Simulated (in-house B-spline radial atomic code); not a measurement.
# Tc³⁺: excited configurations

How much energy does it take to promote electrons of Tc³⁺ to other shells? Each configuration is solved by itself and compared with the reference.

Method: Dirac-Hartree-Fock, average of configuration, Fermi nucleus, basis-set limit. Code: in-house B-spline radial atomic code version 1.

## Step 1: The atom as given

| Quantity | Value |
| --- | --- |
| element | technetium (Z = 43) |
| charge | +3 |
| electrons | 40 |
| configuration | [Kr] 4d4 |
| Hamiltonian | Dirac-Coulomb |
| nucleus | Fermi, rms radius 4.411 fm |

Outer shells as boxes (Hund's rule):

[Kr] 4d4
```
[Kr] core
4d [↑ ][↑ ][↑ ][↑ ][  ]
```

The boxes draw the filling by Hund's rule, which heavy ions in jj coupling don't follow; these runs average over all states of the configuration.

The run's settings:

```ini
Z = 43
electrons = 40.0
configuration = [Kr] 4d4
hamiltonian = dirac
method = hf
spin_polarised = False
nucleus = fermi
rms_radius = 4.411169945885085
mass_number = 97
atomic_mass = 96.90636072
speed_of_light = 137.035999084
```

From the earlier run of the reference: total energy -4282.386422 hartree. Levels, eight at most:

```
orbital  occupation  energy (eV)  <r> (bohr)
  3p3/2           4      -485.93      0.4172
  3d3/2           4      -313.72      0.3959
  3d5/2           6      -309.81      0.3992
  4s1/2           2      -120.29       1.059
  4p1/2           2      -88.491       1.145
  4p3/2           4      -85.320       1.171
  4d3/2         1.6      -41.729       1.507
  4d5/2         2.4      -41.404       1.519
```

## Step 2: Configuration [Ar] 3d10 4s2 4p5 4d4 7d1

Changes to the settings of step 1:

```diff
@@ -2,3 +2,3 @@
 electrons = 40.0
-configuration = [Kr] 4d4
+configuration = [Ar] 3d10 4s2 4p5 4d4 7d1
 hamiltonian = dirac
```

Results of the run (chosen fields of its result record, rounded):

```text
{
  "status": "converged",
  "iterations": 10,
  "energy [hartree]": {"total": -4279.53414818, "kinetic": 4446.39236092, "nuclear": -10278.6846567, "coulomb": 1676.50934543, "exact_exchange": -123.751197837},
  "breit [hartree]": {"gaunt": 2.91964, "retardation": -0.290529, "frequency_dependence": -0.01912366},
  "qed [hartree]": {"self_energy": 1.964686, "uehling": -0.2285285, "wichmann_kroll": 0.003595273},
  "recoil [hartree]": 0.01699792,
  "total_with_corrections [hartree]": -4275.16741074,
  "orbitals [hartree, bohr; first row names the columns]": [
    ["name", "occ", "eps", "<r>"],
    ["1s1/2", 2.0, -779.96187, 0.034271],
    ["2s1/2", 2.0, -115.63258, 0.14894],
    ["2p1/2", 2.0, -106.40455, 0.12718],
    ["2p3/2", 4.0, -102.03205, 0.1318],
    ["3s1/2", 2.0, -22.814761, 0.4124],
    ["3p1/2", 2.0, -19.211835, 0.40745],
    ["3p3/2", 4.0, -18.453624, 0.41753],
    ["3d3/2", 4.0, -12.132469, 0.39543],
    ["3d5/2", 6.0, -11.988702, 0.39881],
    ["4s1/2", 2.0, -4.8887594, 1.0461],
    ["4p1/2", 1.6667, -3.7617814, 1.1236],
    ["4p3/2", 3.3333, -3.6422313, 1.1477],
    ["4d3/2", 1.6, -1.9770525, 1.423],
    ["4d5/2", 2.4, -1.9632876, 1.4332],
    ["7d3/2", 0.4, -0.25723907, 11.022],
    ["7d5/2", 0.6, -0.25672729, 11.046]
  ],
  "sum_r [bohr^k]": {"-1": 239.0406, "1": 32.97569, "2": 159.4366},
  "energy_minus_base [hartree]": 2.85227429,
  "energy_minus_base_with_corrections [hartree]": 2.85010308
}
```

It took 2 s on 1 thread, shared host.

energy_minus_base is the energy less that of the reference run.

## Step 3: [Ar] 3d9 4s2 4p6 4d4 5d1

Changes to the settings of step 2:

```diff
@@ -2,3 +2,3 @@
 electrons = 40.0
-configuration = [Ar] 3d10 4s2 4p5 4d4 7d1
+configuration = [Ar] 3d9 4s2 4p6 4d4 5d1
 hamiltonian = dirac
```

From the record:

```text
{
  "status": "converged",
  "iterations": 10,
  "energy [hartree]": {"total": -4272.00294463, "kinetic": 4439.24452818, "nuclear": -10248.1014303, "coulomb": 1658.81467824, "exact_exchange": -121.960720701},
  "breit [hartree]": {"gaunt": 2.919347, "retardation": -0.2908407, "frequency_dependence": -0.01924837},
  "qed [hartree]": {"self_energy": 1.965967, "uehling": -0.2286371, "wichmann_kroll": 0.003597},
  "recoil [hartree]": 0.01701881,
  "total_with_corrections [hartree]": -4267.6357406,
  "orbitals [hartree, bohr; first row names the columns]": [
    ["name", "occ", "eps", "<r>"],
    ["1s1/2", 2.0, -780.7214, 0.034273],
    ["2s1/2", 2.0, -116.45951, 0.14889],
    ["2p1/2", 2.0, -107.22786, 0.12712],
    ["2p3/2", 4.0, -102.85532, 0.13173],
    ["3s1/2", 2.0, -23.287781, 0.40947],
    ["3p1/2", 2.0, -19.674589, 0.40336],
    ["3p3/2", 4.0, -18.902056, 0.41316],
    ["3d3/2", 3.6, -12.693062, 0.38859],
    ["3d5/2", 5.4, -12.545639, 0.3918],
    ["4s1/2", 2.0, -4.931569, 1.0272],
    ["4p1/2", 2.0, -3.7241792, 1.1003],
    ["4p3/2", 4.0, -3.5964413, 1.1242],
    ["4d3/2", 1.6, -1.9055309, 1.3712],
    ["4d5/2", 2.4, -1.8905143, 1.3814],
    ["5d3/2", 0.4, -0.65365352, 4.0366],
    ["5d5/2", 0.6, -0.65156825, 4.0526]
  ],
  "sum_r [bohr^k]": {"-1": 238.3294, "1": 26.2477, "2": 41.15945},
  "energy_minus_base [hartree]": 10.3834778,
  "energy_minus_base_with_corrections [hartree]": 10.3817732
}
```

It took 1.9 s on 1 thread, shared host.

## Step 4: [Kr] 4d3 5d1

Changes to the settings of step 3:

```diff
@@ -2,3 +2,3 @@
 electrons = 40.0
-configuration = [Ar] 3d9 4s2 4p6 4d4 5d1
+configuration = [Kr] 4d3 5d1
 hamiltonian = dirac
```

From the record:

```text
{
  "status": "converged",
  "iterations": 10,
  "energy [hartree]": {"total": -4281.53333854, "kinetic": 4448.49656819, "nuclear": -10292.8349979, "coulomb": 1687.33478768, "exact_exchange": -124.529696459},
  "breit [hartree]": {"gaunt": 2.922793, "retardation": -0.29103, "frequency_dependence": -0.01917804},
  "qed [hartree]": {"self_energy": 1.964688, "uehling": -0.2285167, "wichmann_kroll": 0.003595101},
  "recoil [hartree]": 0.0170034,
  "total_with_corrections [hartree]": -4277.16398424,
  "orbitals [hartree, bohr; first row names the columns]": [
    ["name", "occ", "eps", "<r>"],
    ["1s1/2", 2.0, -779.64195, 0.034272],
    ["2s1/2", 2.0, -115.3475, 0.14895],
    ["2p1/2", 2.0, -106.11687, 0.12718],
    ["2p3/2", 4.0, -101.74513, 0.1318],
    ["3s1/2", 2.0, -22.543045, 0.41247],
    ["3p1/2", 2.0, -18.943364, 0.40704],
    ["3p3/2", 4.0, -18.18535, 0.41709],
    ["3d3/2", 4.0, -11.855262, 0.39577],
    ["3d5/2", 6.0, -11.71155, 0.39915],
    ["4s1/2", 2.0, -4.7132826, 1.0504],
    ["4p1/2", 2.0, -3.5276804, 1.1308],
    ["4p3/2", 4.0, -3.4085892, 1.1556],
    ["4d3/2", 1.2, -1.7993762, 1.4298],
    ["4d5/2", 1.8, -1.7864257, 1.44],
    ["5d3/2", 0.4, -0.64066087, 4.1422],
    ["5d5/2", 0.6, -0.63863708, 4.1585]
  ],
  "sum_r [bohr^k]": {"-1": 239.3697, "1": 25.87792, "2": 41.32681},
  "energy_minus_base [hartree]": 0.853083928,
  "energy_minus_base_with_corrections [hartree]": 0.85352958
}
```

Run time: 1.9 s. Hardware: 1 thread, shared host.

## Step 5: [Ar] 3d9 4s2 4p6 4d4 8s1

Changes to the settings of step 4:

```diff
@@ -2,3 +2,3 @@
 electrons = 40.0
-configuration = [Kr] 4d3 5d1
+configuration = [Ar] 3d9 4s2 4p6 4d4 8s1
 hamiltonian = dirac
```

From the record:

```text
{
  "status": "converged",
  "iterations": 10,
  "energy [hartree]": {"total": -4271.60258874, "kinetic": 4438.85306721, "nuclear": -10240.3773421, "coulomb": 1651.86082503, "exact_exchange": -121.939138923},
  "breit [hartree]": {"gaunt": 2.919382, "retardation": -0.2908392, "frequency_dependence": -0.01924908},
  "qed [hartree]": {"self_energy": 1.966029, "uehling": -0.2286435, "wichmann_kroll": 0.0035971},
  "recoil [hartree]": 0.01701732,
  "total_with_corrections [hartree]": -4267.23529528,
  "orbitals [hartree, bohr; first row names the columns]": [
    ["name", "occ", "eps", "<r>"],
    ["1s1/2", 2.0, -780.90241, 0.034273],
    ["2s1/2", 2.0, -116.64161, 0.14889],
    ["2p1/2", 2.0, -107.40975, 0.12712],
    ["2p3/2", 4.0, -103.03722, 0.13173],
    ["3s1/2", 2.0, -23.467972, 0.40944],
    ["3p1/2", 2.0, -19.854571, 0.40334],
    ["3p3/2", 4.0, -19.081963, 0.41314],
    ["3d3/2", 3.6, -12.872834, 0.38857],
    ["3d5/2", 5.4, -12.725386, 0.39178],
    ["4s1/2", 2.0, -5.1057807, 1.0264],
    ["4p1/2", 2.0, -3.8967407, 1.0994],
    ["4p3/2", 4.0, -3.7687549, 1.1232],
    ["4d3/2", 1.6, -2.0741696, 1.373],
    ["4d5/2", 2.4, -2.0590392, 1.3831],
    ["8s1/2", 1.0, -0.2518423, 11.968]
  ],
  "sum_r [bohr^k]": {"-1": 238.1497, "1": 34.16897, "2": 182.5081},
  "energy_minus_base [hartree]": 10.7838337,
  "energy_minus_base_with_corrections [hartree]": 10.7822185
}
```

Wall time 2.1 s (1 thread, shared host).

Radial density 4πr²n(r) and radial functions P(r) = rR(r):

```
r (bohr)      4πr²n   3d5/2    4d5/2    8s1/2
 0.00413      10.25  0.0001   0.0000   0.0139
 0.00672      20.69  0.0005   0.0002   0.0195
  0.0109      36.28  0.0022   0.0007   0.0250
  0.0177      51.43  0.0084   0.0029   0.0271
  0.0288      53.92  0.0308   0.0107   0.0192
  0.0468      46.71  0.1035   0.0357  -0.0050
  0.0761      58.46  0.3050   0.1046  -0.0373
   0.124      64.84  0.7391   0.2485  -0.0381
   0.201      42.12  1.3346   0.4208   0.0250
   0.326      50.98  1.6159   0.3887   0.0669
   0.530      24.26  1.1206  -0.1049  -0.0355
   0.862      13.27  0.3522  -0.7744  -0.0996
    1.40      7.994  0.0366  -0.8705   0.0889
    2.28     0.8893  0.0007  -0.4010   0.1145
    3.70    0.05819  0.0000  -0.0604  -0.2084
    6.01    0.02990  0.0000  -0.0015   0.1729
    9.76    0.01087  0.0000   0.0000  -0.1043
    15.9    0.07034  0.0000   0.0000  -0.2652
    25.8  5.304e-05  0.0000   0.0000  -0.0073
    41.9  3.270e-12  0.0000   0.0000   0.0000
```

Clear maxima of the radial density (full grid of the record): 0.023, 0.097, 0.33, 7.7, 12 bohr.

X-ray form factor of the spherical density:

```
sinθ/λ (1/Å)  f (electrons)
           0         40.000
         0.1         37.420
         0.2         33.427
         0.3         28.856
         0.4         24.863
         0.6         19.548
         0.8         16.175
           1         13.359
         1.4          8.965
         1.8          6.615
         2.5          4.950
           4          2.720
           6          1.420
```

## Step 6: [Ar] 3d10 4s2 4p5 4d4 5d1

Changes to the settings of step 5:

```diff
@@ -2,3 +2,3 @@
 electrons = 40.0
-configuration = [Ar] 3d9 4s2 4p6 4d4 8s1
+configuration = [Ar] 3d10 4s2 4p5 4d4 5d1
 hamiltonian = dirac
```

From the record:

```text
{
  "status": "converged",
  "iterations": 10,
  "energy [hartree]": {"total": -4279.92038937, "kinetic": 4446.77569214, "nuclear": -10285.8150092, "coulomb": 1682.89025671, "exact_exchange": -123.771329039},
  "breit [hartree]": {"gaunt": 2.919642, "retardation": -0.290532, "frequency_dependence": -0.01912281},
  "qed [hartree]": {"self_energy": 1.964671, "uehling": -0.228527, "wichmann_kroll": 0.00359525},
  "recoil [hartree]": 0.01699945,
  "total_with_corrections [hartree]": -4275.5536634,
  "orbitals [hartree, bohr; first row names the columns]": [
    ["name", "occ", "eps", "<r>"],
    ["1s1/2", 2.0, -779.79559, 0.034271],
    ["2s1/2", 2.0, -115.46591, 0.14894],
    ["2p1/2", 2.0, -106.23789, 0.12718],
    ["2p3/2", 4.0, -101.8654, 0.1318],
    ["3s1/2", 2.0, -22.649781, 0.41242],
    ["3p1/2", 2.0, -19.046862, 0.40747],
    ["3p3/2", 4.0, -18.288715, 0.41756],
    ["3d3/2", 4.0, -11.967623, 0.39546],
    ["3d5/2", 6.0, -11.823875, 0.39883],
    ["4s1/2", 2.0, -4.7293561, 1.0467],
    ["4p1/2", 1.6667, -3.6035022, 1.1245],
    ["4p3/2", 3.3333, -3.484189, 1.1487],
    ["4d3/2", 1.6, -1.8225311, 1.4219],
    ["4d5/2", 2.4, -1.8088739, 1.4321],
    ["5d3/2", 0.4, -0.64454472, 4.1029],
    ["5d5/2", 0.6, -0.64251534, 4.1188]
  ],
  "sum_r [bohr^k]": {"-1": 239.2064, "1": 26.05381, "2": 41.69075},
  "energy_minus_base [hartree]": 2.4660331,
  "energy_minus_base_with_corrections [hartree]": 2.46385042
}
```

Run time: 2 s. Hardware: 1 thread, shared host.

## Step 7: [Kr] 4d3 6f1

Changes to the settings of step 6:

```diff
@@ -2,3 +2,3 @@
 electrons = 40.0
-configuration = [Ar] 3d10 4s2 4p5 4d4 5d1
+configuration = [Kr] 4d3 6f1
 hamiltonian = dirac
```

From the record:

```text
{
  "status": "converged",
  "iterations": 10,
  "energy [hartree]": {"total": -4281.1308059, "kinetic": 4448.09764015, "nuclear": -10286.0351332, "coulomb": 1681.31486401, "exact_exchange": -124.508176907},
  "breit [hartree]": {"gaunt": 2.922769, "retardation": -0.2910229, "frequency_dependence": -0.01917919},
  "qed [hartree]": {"self_energy": 1.964708, "uehling": -0.2285186, "wichmann_kroll": 0.003595131},
  "recoil [hartree]": 0.0170019,
  "total_with_corrections [hartree]": -4276.76145293,
  "orbitals [hartree, bohr; first row names the columns]": [
    ["name", "occ", "eps", "<r>"],
    ["1s1/2", 2.0, -779.80069, 0.034272],
    ["2s1/2", 2.0, -115.50657, 0.14895],
    ["2p1/2", 2.0, -106.27597, 0.12718],
    ["2p3/2", 4.0, -101.90421, 0.1318],
    ["3s1/2", 2.0, -22.69902, 0.41245],
    ["3p1/2", 2.0, -19.099357, 0.40701],
    ["3p3/2", 4.0, -18.341232, 0.41706],
    ["3d3/2", 4.0, -12.011132, 0.39572],
    ["3d5/2", 6.0, -11.867383, 0.3991],
    ["4s1/2", 2.0, -4.8612249, 1.0497],
    ["4p1/2", 2.0, -3.6743456, 1.13],
    ["4p3/2", 4.0, -3.5550025, 1.1546],
    ["4d3/2", 1.2, -1.9420674, 1.4374],
    ["4d5/2", 1.8, -1.9290306, 1.4478],
    ["6f5/2", 0.42857, -0.23638925, 11.008],
    ["6f7/2", 0.57143, -0.23645962, 11.005]
  ],
  "sum_r [bohr^k]": {"-1": 239.2116, "1": 32.74828, "2": 161.7479},
  "energy_minus_base [hartree]": 1.25561656,
  "energy_minus_base_with_corrections [hartree]": 1.25606089
}
```

Wall time 2.4 s (1 thread, shared host).

## Step 8: Configuration [Ar] 3d9 4s2 4p6 4d4 5p1

Changes to the settings of step 7:

```diff
@@ -2,3 +2,3 @@
 electrons = 40.0
-configuration = [Kr] 4d3 6f1
+configuration = [Ar] 3d9 4s2 4p6 4d4 5p1
 hamiltonian = dirac
```

From the record:

```text
{
  "status": "converged",
  "iterations": 9,
  "energy [hartree]": {"total": -4272.32259922, "kinetic": 4439.58209523, "nuclear": -10251.8345382, "coulomb": 1661.90350169, "exact_exchange": -121.973657927},
  "breit [hartree]": {"gaunt": 2.919813, "retardation": -0.2909154, "frequency_dependence": -0.01925641},
  "qed [hartree]": {"self_energy": 1.965984, "uehling": -0.2286371, "wichmann_kroll": 0.003597003},
  "recoil [hartree]": 0.01701971,
  "total_with_corrections [hartree]": -4267.95499442,
  "orbitals [hartree, bohr; first row names the columns]": [
    ["name", "occ", "eps", "<r>"],
    ["1s1/2", 2.0, -780.63628, 0.034273],
    ["2s1/2", 2.0, -116.37966, 0.14889],
    ["2p1/2", 2.0, -107.14758, 0.12712],
    ["2p3/2", 4.0, -102.77514, 0.13173],
    ["3s1/2", 2.0, -23.209125, 0.40947],
    ["3p1/2", 2.0, -19.596262, 0.40335],
    ["3p3/2", 4.0, -18.823722, 0.41315],
    ["3d3/2", 3.6, -12.613584, 0.38862],
    ["3d5/2", 5.4, -12.466153, 0.39183],
    ["4s1/2", 2.0, -4.8549663, 1.0271],
    ["4p1/2", 2.0, -3.6476146, 1.1006],
    ["4p3/2", 4.0, -3.5198898, 1.1246],
    ["4d3/2", 1.6, -1.8277788, 1.3862],
    ["4d5/2", 2.4, -1.8127871, 1.3967],
    ["5p1/2", 0.33333, -0.98388292, 2.9503],
    ["5p3/2", 0.66667, -0.96833143, 3.001]
  ],
  "sum_r [bohr^k]": {"-1": 238.4162, "1": 25.24863, "2": 33.19625},
  "energy_minus_base [hartree]": 10.0638233,
  "energy_minus_base_with_corrections [hartree]": 10.0625194
}
```

It took 1.7 s on 1 thread, shared host.

## Step 9: Run with [Ar] 3d10 4s2 4p5 4d4 7s1

Changes to the settings of step 8:

```diff
@@ -2,3 +2,3 @@
 electrons = 40.0
-configuration = [Ar] 3d9 4s2 4p6 4d4 5p1
+configuration = [Ar] 3d10 4s2 4p5 4d4 7s1
 hamiltonian = dirac
```

From the record:

```text
{
  "status": "converged",
  "iterations": 10,
  "energy [hartree]": {"total": -4279.64816535, "kinetic": 4446.51615659, "nuclear": -10280.2475572, "coulomb": 1677.83620306, "exact_exchange": -123.752967823},
  "breit [hartree]": {"gaunt": 2.919702, "retardation": -0.290532, "frequency_dependence": -0.01912299},
  "qed [hartree]": {"self_energy": 1.964767, "uehling": -0.2285371, "wichmann_kroll": 0.003595408},
  "recoil [hartree]": 0.01699862,
  "total_with_corrections [hartree]": -4275.28129505,
  "orbitals [hartree, bohr; first row names the columns]": [
    ["name", "occ", "eps", "<r>"],
    ["1s1/2", 2.0, -779.92705, 0.034271],
    ["2s1/2", 2.0, -115.59885, 0.14894],
    ["2p1/2", 2.0, -106.37048, 0.12718],
    ["2p3/2", 4.0, -101.998, 0.1318],
    ["3s1/2", 2.0, -22.781212, 0.41239],
    ["3p1/2", 2.0, -19.177886, 0.40745],
    ["3p3/2", 4.0, -18.419673, 0.41754],
    ["3d3/2", 4.0, -12.098355, 0.39543],
    ["3d5/2", 6.0, -11.954585, 0.39881],
    ["4s1/2", 2.0, -4.855649, 1.0459],
    ["4p1/2", 1.6667, -3.7278402, 1.1237],
    ["4p3/2", 3.3333, -3.6083077, 1.1479],
    ["4d3/2", 1.6, -1.9430881, 1.4247],
    ["4d5/2", 2.4, -1.9293381, 1.4349],
    ["7s1/2", 1.0, -0.37093721, 8.156]
  ],
  "sum_r [bohr^k]": {"-1": 239.077, "1": 30.10257, "2": 97.04251},
  "energy_minus_base [hartree]": 2.73825711,
  "energy_minus_base_with_corrections [hartree]": 2.73621877
}
```

Run time: 2 s. Hardware: 1 thread, shared host.

## Step 10: The excitation energies

| net move | configuration | energy above the reference (eV) | with Breit, QED, recoil (eV) | largest <r> (bohr) |
| --- | --- | --- | --- | --- |
| 4d → 5d | [Kr] 4d3 5d1 | 23.214 | 23.226 | 4.16 |
| 4d → 6f | [Kr] 4d3 6f1 | 34.167 | 34.179 | 11.0 |
| 4p → 5d | [Ar] 3d10 4s2 4p5 4d4 5d1 | 67.104 | 67.045 | 4.12 |
| 4p → 7s | [Ar] 3d10 4s2 4p5 4d4 7s1 | 74.512 | 74.456 | 8.16 |
| 4p → 7d | [Ar] 3d10 4s2 4p5 4d4 7d1 | 77.614 | 77.555 | 11.0 |
| 3d → 5p | [Ar] 3d9 4s2 4p6 4d4 5p1 | 273.85 | 273.82 | 3.00 |
| 3d → 5d | [Ar] 3d9 4s2 4p6 4d4 5d1 | 282.55 | 282.50 | 4.05 |
| 3d → 8s | [Ar] 3d9 4s2 4p6 4d4 8s1 | 293.44 | 293.40 | 12.0 |

Quantum defects of the promoted electron, δ = n − ζ/√(−2ε) with ζ = 4 and ε its orbital energy in hartree:

| promotion | δ |
| --- | --- |
| 4d → 5d | 1.463 |
| 4d → 6f | 0.183 |
| 4p → 5d | 1.474 |
| 4p → 7s | 2.356 |
| 4p → 7d | 1.420 |
| 3d → 5p | 2.133 |
| 3d → 5d | 1.498 |
| 3d → 8s | 2.364 |

The energies run from 23.214 eV (4d → 5d) to 293.44 eV (3d → 8s). Koopmans' estimate of the ionisation threshold is 41.404 eV; 6 configurations exceed it by over 2 % and could autoionise. Of those tabulated, the defect is largest for 8s (2.36) and least for 6f (0.18): low angular momentum penetrates the core, high angular momentum stays outside it. Two partly filled shells share a symmetry and can mix in the average, which may lower the energy, for: 4d → 5d; 4p → 5d; 4p → 7d; 3d → 5p; 3d → 5d; 3d → 8s. These are averages over configurations, without correlation, not spectroscopic levels.
